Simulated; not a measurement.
# BiSbSe3: the cost of one run

Computed with an electronic-structure code (DFT PBE, scalar-relativistic, plane waves, PAW, unless a step's input says otherwise).

## (1) Starting point

It takes space group Pm-3m (No. 221, cubic). The conventional cell has a = 5.288 Å, b = 5.288 Å, c = 5.288 Å, α = 90.00°, β = 90.00°, γ = 90.00°. Sb (site symmetry m-3m) has 12 Se at 3.74 Å as nearest neighbours. Around Bi (site symmetry m-3m) lie 6 Se at 2.64 Å. Se (site symmetry 4/mmm) has 2 Bi at 2.64 Å and 4 Sb at 3.74 Å as nearest neighbours.

As a file:

```
Sb Bi Se
1.0
     5.28784    0.00000    0.00000
     0.00000    5.28784    0.00000
     0.00000    0.00000    5.28784
Sb Bi Se
1 1 3
Cartesian
  0.0000 0.0000 0.0000
  2.6439 2.6439 2.6439
  2.6439 0.0000 2.6439
  0.0000 2.6439 2.6439
  2.6439 2.6439 0.0000
```

A structure generator made this guess: species swapped into a database cell of Ca3PbO (Pm-3m, No. 221), with Se on the Ca sites, Sb on the Pb sites and Bi on the O sites. Lengths come from tabulated atomic sizes and are only a guess.

## (2) A first look at the guess

Input file input.yaml:

```yaml
crystal:
  lattice:
    - [5.28784403, 0.0, 0.0]
    - [0.0, 5.28784403, 0.0]
    - [0.0, 0.0, 5.28784403]
  atoms:
    - { symbol: Sb, position: [0.0, 0.0, 0.0] }
    - { symbol: Bi, position: [0.5, 0.5, 0.5] }
    - { symbol: Se, position: [0.5, 0.0, 0.5] }
    - { symbol: Se, position: [0.0, 0.5, 0.5] }
    - { symbol: Se, position: [0.5, 0.5, 0.0] }
basis:
  ecutwfc: 420
kpoints:
  mp_grid: { grid: [4, 4, 4] }
hamiltonian:
  xc: pbe
scf:
  occupations: { method: gaussian, width: 0.1 }
  lower_state_search: "off"
output:
  forces: true
  stress: true
  eigenvalues: true
```

On the command line:

```bash
$ dft run input.yaml --threads 1 --pin off --max-ram 2560MiB --backend cpu --events-out ev --progress --plain --runs-dir out
```

What time and memory should one allow on 1 thread of Intel Xeon Platinum 8488C (Sapphire Rapids), shared host?

About 3.6 s, with a peak of 0.48 GiB.
